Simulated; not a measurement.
# KLaPdO3: a K atom hops into a vacancy

One K atom is taken out of a 2×1×1 supercell of KLaPdO3. How high is the barrier for its neighbour K5, 3.94 Å away, to move into the hole? The program relaxes both ends, then the band.

Method: DFT PBE, plane waves, PAW, scalar-relativistic, no spin polarisation.

### Step 1. The system as given

The cell holds 23 atoms (K3La4O12Pd4): a = 7.967 Å, b = 7.000 Å, c = 7.441 Å, α = 75.02°, β = 90.00°, γ = 106.53°.

The empty site lies at (5.93, 3.95, -4.04) Å, and K5 starts at (5.93, 0.02, -4.07) Å. All atoms were shaken by about 0.02 Å to break the symmetry.

As a file:

```xyz
23
Lattice="0.0000 7.9667 0.0000 6.7105 -1.9917 0.0000 2.0066 0.0000 -7.1656" Properties=species:S:1:pos:R:3 pbc="T T T"
La    3.9002    1.9649   -6.5646
La    4.8174    0.0173   -0.5610
Pd    0.5096   -0.0168   -1.6019
Pd    8.1595    1.9931   -5.5365
K     5.9325    0.0150   -4.0675
K     2.7695    1.9795   -3.0904
O     6.2221    1.9859   -6.1729
O     2.4819    0.0086   -1.0179
O     8.2119    0.0028   -5.6957
O     0.4884    1.9893   -1.4590
O     3.5074    0.0118   -5.1228
O     5.2597    1.9817   -2.0681
La    3.8749    5.9815   -6.5820
La    4.8657    4.0006   -0.6163
Pd    0.5501    3.9607   -1.6242
Pd    8.1576    5.9671   -5.5730
K     2.8117    5.9663   -3.0991
O     6.2214    5.9576   -6.2176
O     2.4632    3.9889   -0.9518
O     8.2667    3.9851   -5.7017
O     0.4761    5.9683   -1.4321
O     3.4717    3.9798   -5.1134
O     5.2512    5.9967   -2.0153
```

### Step 2. Relaxing the ends and the band

crystal.atoms is the first end and neb.final_atoms the second, which differs in K5 alone.

input.yaml

```yaml
crystal:
  lattice:
    - [3.0e-07, 7.96675, 8.0e-08]
    - [6.71054793, -1.99168775, -2.0e-08]
    - [2.006595, 0.0, -7.165576]
  atoms:
    - { symbol: La, position: [0.32345329, 0.30726447, 0.91612671] }
    - { symbol: La, position: [0.1757938, 0.69447045, 0.07829085] }
    - { symbol: Pd, position: [0.00016804, 0.00909606, 0.22355256] }
    - { symbol: Pd, position: [0.49639463, 0.98488655, 0.77264912] }
    - { symbol: K, position: [0.18046718, 0.71431304, 0.56764424] }
    - { symbol: K, position: [0.31940305, 0.28374398, 0.43128996] }
    - { symbol: O, position: [0.41668089, 0.66962113, 0.86146596] }
    - { symbol: O, position: [0.08291768, 0.32737613, 0.14204969] }
    - { symbol: O, position: [0.24686626, 0.98605372, 0.79486734] }
    - { symbol: O, position: [0.25267256, 0.01189311, 0.2036169] }
    - { symbol: O, position: [0.07870368, 0.30889706, 0.71492048] }
    - { symbol: O, position: [0.42312251, 0.69749157, 0.28861574] }
    - { symbol: La, position: [0.82650297, 0.30276815, 0.91856033] }
    - { symbol: La, position: [0.67700398, 0.69936296, 0.08600237] }
    - { symbol: Pd, position: [0.50069507, 0.01418981, 0.22667381] }
    - { symbol: Pd, position: [0.99476746, 0.9830785, 0.77774485] }
    - { symbol: K, position: [0.82131327, 0.28966689, 0.43250508] }
    - { symbol: O, position: [0.91472367, 0.66764893, 0.86770369] }
    - { symbol: O, position: [0.58253221, 0.32734229, 0.13283583] }
    - { symbol: O, position: [0.74870259, 0.99396682, 0.7957122] }
    - { symbol: O, position: [0.75194903, 0.01119184, 0.19985153] }
    - { symbol: O, position: [0.57553771, 0.30397063, 0.71361099] }
    - { symbol: O, position: [0.92732494, 0.69843385, 0.28125213] }
kpoints:
  mp_grid: { grid: [2, 2, 2] }
magnetization:
  spin_polarized: false
scf:
  occupations: { method: cold, width: 0.15 }
hamiltonian:
  pseudopotentials: { kind: paw }
  xc: pbe
basis:
  ecutwfc: 420
neb:
  images: 3
  relax_end_points: true
  climbing: true
  f_tol: 0.05
  max_iterations: 40
  order_check: false
  final_atoms:
    - { symbol: La, position: [0.32345329, 0.30726447, 0.91612671] }
    - { symbol: La, position: [0.1757938, 0.69447045, 0.07829085] }
    - { symbol: Pd, position: [0.00016804, 0.00909606, 0.22355256] }
    - { symbol: Pd, position: [0.49639463, 0.98488655, 0.77264912] }
    - { symbol: K, position: [0.67492241, 0.71443601, 0.564446] }
    - { symbol: K, position: [0.31940305, 0.28374398, 0.43128996] }
    - { symbol: O, position: [0.41668089, 0.66962113, 0.86146596] }
    - { symbol: O, position: [0.08291768, 0.32737613, 0.14204969] }
    - { symbol: O, position: [0.24686626, 0.98605372, 0.79486734] }
    - { symbol: O, position: [0.25267256, 0.01189311, 0.2036169] }
    - { symbol: O, position: [0.07870368, 0.30889706, 0.71492048] }
    - { symbol: O, position: [0.42312251, 0.69749157, 0.28861574] }
    - { symbol: La, position: [0.82650297, 0.30276815, 0.91856033] }
    - { symbol: La, position: [0.67700398, 0.69936296, 0.08600237] }
    - { symbol: Pd, position: [0.50069507, 0.01418981, 0.22667381] }
    - { symbol: Pd, position: [0.99476746, 0.9830785, 0.77774485] }
    - { symbol: K, position: [0.82131327, 0.28966689, 0.43250508] }
    - { symbol: O, position: [0.91472367, 0.66764893, 0.86770369] }
    - { symbol: O, position: [0.58253221, 0.32734229, 0.13283583] }
    - { symbol: O, position: [0.74870259, 0.99396682, 0.7957122] }
    - { symbol: O, position: [0.75194903, 0.01119184, 0.19985153] }
    - { symbol: O, position: [0.57553771, 0.30397063, 0.71361099] }
    - { symbol: O, position: [0.92732494, 0.69843385, 0.28125213] }
```

Command:

```sh
dft run input.yaml --threads 4 --pin off --max-ram 8192MiB --backend cpu --events-out ev --progress --plain --runs-dir out
```

The log of the run:

```text
Warning: neb: disabling space-group detection — the band's intermediate images generally break the endpoint symmetry, so no spatial operation reduces the k-mesh or symmetrises the density, except that a semilocal band can use its path's symmetry ahead of convergence; time reversal is kept, so that k and −k are solved as one point where they differ and the mesh holds both, and exact exchange and, on two spinor components, a DFT+U term hold to it where the run has them: on two components no moment then forms, and a state that bears one, which a typed moment (crystal.atoms[].spin; refused beside efield: under a hybrid functional) reaches, can lie lower, under hf by electronvolts; crystal.symmetry.detect: false (a key that needs symmetry detection or time reversal refuses this as the deck is read) with time_reversal: false beside it drops time reversal too
Warning: RAYON_NUM_THREADS=4 ignored (pool sized by the plan → 4); use --threads N
Engine: dft, x86_64-unknown-linux-gnu
Pseudopotentials: kind: paw
Pseudopotential: La, paw, valence charge 11, recommended cutoff 420 eV (normal), La.paw
Pseudopotential: Pd, paw, valence charge 18, recommended cutoff 420 eV (normal), Pd.paw
Pseudopotential: K, paw, valence charge 9, recommended cutoff 420 eV (normal), K.paw
Pseudopotential: O, paw, valence charge 6, recommended cutoff 420 eV (normal), O.paw
Functional definition: PBE
  parameter kappa = 0.804
  parameter beta = 0.06672455060314922
  exchange = pbe_x(kappa = kappa, mu = beta*pi^2/3)
  correlation = pbe_c(beta = beta)
parallel-image band execution: 2 concurrent image workers
NEB image 0
Crystal: 23 atoms, lattice volume = 383.081 Å³
Basis set: ecut = 420 eV, 7487 PW (Γ), exchange–correlation on 108×96×100 points (8 copies of the dense FFT grid, shifted against one another)
Bands: 131, of which v1, the nominal top of the filled ones, is band 108 counted from 1 (107 counted from 0)
Symmetry: 1 space group operations
k-points: 8
Non-local potential: La, projectors of the file, l = 0: 3, l = 1: 2, l = 2: 2, l = 3: 3
Non-local potential: Pd, projectors of the file, l = 0: 2, l = 1: 2, l = 2: 2, l = 3: 1
Non-local potential: K, projectors of the file, l = 0: 3, l = 1: 2, l = 2: 2
Non-local potential: O, projectors of the file, l = 0: 2, l = 1: 2, l = 2: 1
PAW form: soft (Blöchl's): semilocal exchange-correlation on the pseudo side does not see the compensation charge
PAW one-centre angular grid: La, 590 points (default); XC on 64 Gauss nodes
PAW one-centre angular grid: Pd, 590 points (default); XC on 64 Gauss nodes
PAW one-centre angular grid: K, 110 points (default); XC on 64 Gauss nodes
PAW one-centre angular grid: O, 110 points (default); XC on 64 Gauss nodes
Initial density: superposition of atomic densities (neutral atoms: chi_scale 0, normalization atom), corrected by the library's trained network
Initial wavefunctions: pseudopotential atomic-orbital guess
Functional: x = pbe(κ = 0.804, μ = 0.2195149727645171), c = pbe(β = 0.06672455060314922)
SCF iter   1: F=—  HF=-64328.854927 eV  |F-HF|=—  |Δ(HF+E_count)|=         —  Δρ=6.25e-3  dr2=1.17e-1  ethr=1.77e-3  ⟨swp⟩=7.4  Hψ=4365  notcnv=0
preconditioner: auto → LDOS  [metal: Δε(μ)=0.056 eV  Ē_g=11.043 eV  σ=0.150 eV  W_gap=0.25  n_scr=94 (ndim 8)  ℏωp=24.7 eV  f_vac=0.102  D(μ)=5.50/eV (n_scr^D=24)  β→1.0]
SCF iter   2: F=—  HF=-64336.443080 eV  |F-HF|=—  |Δ(HF+E_count)|=    7.59e0  S|Δr|=    0.00e0  Δρ=1.21e-1  dr2=9.98e1  ethr=5.46e-5  ⟨swp⟩=5.0  Hψ=3193  notcnv=0  defer=144
SCF iter   3: F=—  HF=-64328.917396 eV  |F-HF|=—  |Δ(HF+E_count)|=    7.53e0  S|Δr|=    0.00e0  Δρ=1.15e-2  dr2=8.35e-1  ethr=5.46e-5  ⟨swp⟩=4.8  Hψ=3343  notcnv=0  defer=77
SCF iter   4: F=—  HF=-64328.842519 eV  |F-HF|=—  |Δ(HF+E_count)|=   7.49e-2  S|Δr|=    0.00e0  Δρ=2.61e-3  dr2=3.21e-2  ethr=5.46e-5  ⟨swp⟩=2.1  Hψ=1837  notcnv=0  defer=18
SCF iter   5: F=—  HF=-64328.839468 eV  |F-HF|=—  |Δ(HF+E_count)|=   3.05e-3  S|Δr|=    0.00e0  Δρ=1.53e-3  dr2=1.31e-2  ethr=1.49e-5  ⟨swp⟩=2.0  Hψ=1209  notcnv=0  defer=18
SCF iter   6: F=—  HF=-64328.837967 eV  |F-HF|=—  |Δ(HF+E_count)|=   1.50e-3  S|Δr|=    0.00e0  Δρ=7.82e-4  dr2=4.66e-3  ethr=6.08e-6  ⟨swp⟩=2.0  Hψ=1291  notcnv=0  defer=18
SCF iter   7: F=—  HF=-64328.837467 eV  |F-HF|=—  |Δ(HF+E_count)|=   5.00e-4  S|Δr|=    0.00e0  Δρ=5.31e-4  dr2=2.05e-3  ethr=2.17e-6  ⟨swp⟩=1.9  Hψ=1089  notcnv=0  defer=18
SCF iter   8: F=—  HF=-64328.837154 eV  |F-HF|=—  |Δ(HF+E_count)|=   3.12e-4  S|Δr|=    0.00e0  Δρ=2.76e-4  dr2=5.24e-4  ethr=9.53e-7  ⟨swp⟩=2.0  Hψ=1190  notcnv=0  defer=18
SCF iter   9: F=—  HF=-64328.837083 eV  |F-HF|=—  |Δ(HF+E_count)|=   7.18e-5  S|Δr|=    0.00e0  Δρ=1.41e-4  dr2=1.13e-4  ethr=2.44e-7  ⟨swp⟩=2.0  Hψ=1270  notcnv=0  defer=18
SCF iter  10: F=—  HF=-64328.837071 eV  |F-HF|=—  |Δ(HF+E_count)|=   1.20e-5  S|Δr|=    0.00e0  Δρ=9.64e-5  dr2=5.08e-5  ethr=5.24e-8  ⟨swp⟩=2.0  Hψ=1422  notcnv=0  defer=18
SCF iter  11: F=—  HF=-64328.837612 eV  |F-HF|=—  |Δ(HF+E_count)|=   5.41e-4  S|Δr|=    0.00e0  Δρ=4.81e-5  dr2=1.24e-5  ethr=2.36e-8  ⟨swp⟩=2.1  Hψ=1441  notcnv=0  defer=19
SCF iter  12: F=—  HF=-64328.837611 eV  |F-HF|=—  |Δ(HF+E_count)|=   1.17e-6  S|Δr|=    0.00e0  Δρ=1.96e-5  dr2=2.05e-6  ethr=5.75e-9  ⟨swp⟩=2.0  Hψ=1291  notcnv=0  defer=19
SCF iter  13: F=—  HF=-64328.837611 eV  |F-HF|=—  |Δ(HF+E_count)|=   2.01e-8  S|Δr|=    0.00e0  Δρ=7.83e-6  dr2=2.12e-7  ethr=9.55e-10  ⟨swp⟩=2.0  Hψ=1323  notcnv=0  defer=19
```

(Continued in part 2 of 2.)

The run behind this (23 atoms in its input) took 11 min (wall time) on 4 threads of Intel Xeon Platinum 8259CL (Skylake/Cascade Lake), with a peak memory of 2.2 GiB. The host was shared, and the program was a development build.
